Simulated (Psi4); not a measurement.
**GaH2I (SMILES [H][Ga]([H])[I]): M06-2X/def2-TZVPP (core potential, sweep point 4)**

Aim: the vertical ionisation energy of GaH2I at M06-2X/def2-TZVPP (core potential, sweep point 4), from 2 runs. 

Program for the calculation: Psi4 1.11.

## 1. The structure to begin with

The species is GaH2I (4 atoms), meant as a singlet with charge 0. As SMILES, `[H][Ga]([H])[I]`. The shape comes from GFN2-xTB, which is rough for such elements, and wasn't checked as a minimum.

Bond lengths: Ga1–I4 2.486 Å, Ga1–H2 1.552 Å, Ga1–H3 1.552 Å. Angles: H2–Ga1–I4 119.1°, H3–Ga1–I4 119.1°, H2–Ga1–H3 121.8°.

## 2. A single-point energy at M06-2X/def2-TZVPP (core potential, sweep point 4)

Input file input.dat:

```
memory 1600 mb

molecule {
  0 1
  Ga     0.125100     0.209820     0.002750
  H      1.676440     0.160550     0.011130
  H     -0.650930     1.553690    -0.020940
  I     -1.150610    -1.924050     0.007060
  symmetry c1
}

set basis def2-TZVPP
set puream true
set scf_type pk
set dft_radial_points 99
set dft_spherical_points 590

result = energy('m06-2x')
print_variables()
```

Launch:

```bash
$ psi4 -i input.dat -o output.dat -n 1
```

output.dat:

```text
[...]
    !!!  WARNING: ECP capability is in beta. Please check occupations closely.  !!!
[...]
  Running in c1 symmetry.
[...]
  Nuclear repulsion =  193.825322198848625
[...]
  Multiplicity = 1
[...]
  Nalpha       = 29
  Nbeta        = 29
[...]
    Number of basis functions: 126
[...]
   @RKS iter   1: -2221.60148494185660   -4.00472e+00   2.61688e-02 DIIS/ADIIS
[...]
   @RKS iter  10: -2223.71291436041201   -1.86801e-08   2.55647e-07 DIIS
[...]
    Orbital Energies [Eh]
    ---------------------
    Doubly Occupied:
       1A   -374.784154     2A    -46.660759     3A    -41.416817
       4A    -41.413915     5A    -41.412864     6A     -7.095679
       7A     -5.789221     8A     -5.085629     9A     -5.081233
      10A     -5.079643    11A     -4.066875    12A     -4.059875
      13A     -4.056445    14A     -2.054422    15A     -2.052617
      16A     -2.051238    17A     -2.047287    18A     -2.047204
      19A     -1.032666    20A     -1.030113    21A     -1.025979
      22A     -1.023184    23A     -1.022025    24A     -0.776721
      25A     -0.516576    26A     -0.386797    27A     -0.368088
      28A     -0.333036    29A     -0.318777
[...]
  @RKS Final Energy: -2223.71291436041201
   => Energetics <=
    Nuclear Repulsion Energy =            193.8253221988486246
    One-Electron Energy =               -3590.0737531982636028
    Two-Electron Energy =                1219.0290568210043602
    DFT Exchange-Correlation Energy =     -46.4935401820014036
    Empirical Dispersion Energy =           0.0000000000000000
    VV10 Nonlocal Energy =                  0.0000000000000000
    Total Energy =                      -2223.7129143604120145
[...]
 Multipole Moments:
 ------------------------------------------------------------------------------------
     Multipole            Electronic (a.u.)      Nuclear  (a.u.)        Total (a.u.)
 ------------------------------------------------------------------------------------
 L = 1.  Multiply by 2.5417464519 to convert [e a0] to [Debye]
 Dipole X            :        -30.1736016           30.4506138            0.2770122
 Dipole Y            :        -50.4671256           50.9314981            0.4643725
 Dipole Z            :          0.1237666           -0.1197740            0.0039926
 Magnitude           :                                                    0.5407343
[...]
```

Wall time 22 s (1 thread of Intel Xeon Platinum 8559C (Emerald Rapids), shared host); peak memory 0.85 GiB.

## 3. The doublet cation, same level

Input file calc.in:

```
memory 1600 mb

molecule mol {
  1 2
  Ga     0.125100     0.209820     0.002750
  H      1.676440     0.160550     0.011130
  H     -0.650930     1.553690    -0.020940
  I     -1.150610    -1.924050     0.007060
  units angstrom
  symmetry c1
}

set globals {
  reference            uks
  puream               true
  scf_type             pk
  dft_radial_points    99
  dft_spherical_points 590
  maxiter              150
}

result, w = energy('m06-2x/def2-TZVPP', return_wfn=True)
```

Launch:

```bash
$ psi4 calc.in calc.out -n 1
```

calc.out:

```text
[...]
    !!!  WARNING: ECP capability is in beta. Please check occupations closely.  !!!
[...]
  Running in c1 symmetry.
[...]
  Nuclear repulsion =  193.825322198848625
[...]
  Multiplicity = 2
[...]
  Nalpha       = 29
  Nbeta        = 28
[...]
    Number of basis functions: 126
[...]
   @UKS iter   1: -2221.25243949428750   -3.65568e+00   2.60955e-02 DIIS/ADIIS
[...]
   @UKS iter  11: -2223.35786284534379   -5.26742e-07   7.09839e-07 DIIS
[...]
   @S^2 Observed:                7.574970637E-01
[...]
    Orbital Energies [Eh]
    ---------------------
    Alpha Occupied:
       1A   -374.989906     2A    -46.867065     3A    -41.622674
       4A    -41.620568     5A    -41.618902     6A     -7.391567
       7A     -5.995179     8A     -5.389622     9A     -5.374938
      10A     -5.370326    11A     -4.271751    12A     -4.267075
      13A     -4.261449    14A     -2.358108    15A     -2.354677
      16A     -2.350530    17A     -2.338283    18A     -2.338118
      19A     -1.239112    20A     -1.236572    21A     -1.230048
      22A     -1.229207    23A     -1.228014    24A     -1.072041
      25A     -0.727835    26A     -0.635586    27A     -0.609775
      28A     -0.596861    29A     -0.563914
    Alpha Virtual:
[...]
  @UKS Final Energy: -2223.35786284534379
   => Energetics <=
    Nuclear Repulsion Energy =            193.8253221988486246
    One-Electron Energy =               -3576.1205244676257280
    Two-Electron Energy =                1205.2944596100662693
    DFT Exchange-Correlation Energy =     -46.3571201866328337
    Empirical Dispersion Energy =           0.0000000000000000
    VV10 Nonlocal Energy =                  0.0000000000000000
    Total Energy =                      -2223.3578628453437886
[...]
 Multipole Moments:
 ------------------------------------------------------------------------------------
     Multipole            Electronic (a.u.)      Nuclear  (a.u.)        Total (a.u.)
 ------------------------------------------------------------------------------------
 L = 1.  Multiply by 2.5417464519 to convert [e a0] to [Debye]
 Dipole X            :        -30.2741931           30.4506138            0.1764208
 Dipole Y            :        -50.6356439           50.9314981            0.2958542
 Dipole Z            :          0.1230576           -0.1197740            0.0032835
 Magnitude           :                                                    0.3444775
[...]
```

It took 35 s on 1 thread of Intel Xeon Platinum 8559C (Emerald Rapids), shared host; peak memory 0.85 GiB.

## 4. Summary of results

Level: M06-2X/def2-TZVPP (core potential, sweep point 4).

| quantity | value |
| --- | --- |
| singlet GaH2I: total energy | -2223.71291 Eh |
| singlet GaH2I: dipole moment | 1.37 D |
| singlet GaH2I: HOMO energy | -8.67 eV |
| singlet GaH2I: LUMO energy | -1.42 eV |
| singlet GaH2I: HOMO–LUMO gap | 7.25 eV |
| doublet cation: total energy | -2223.35786 Eh |
| doublet cation: HOMO energy (highest over α and β) | -15.34 eV |
| doublet cation: LUMO energy (lowest over α and β) | -10.53 eV |
| doublet cation: ⟨S²⟩ | 0.757 |
| vertical ionisation energy (to the doublet cation) | 9.661 eV |

The vertical ionisation energy comes to 9.66 eV (932 kJ/mol). −ε(HOMO) before ionisation, 8.67 eV, is 0.99 eV below this ionisation energy.
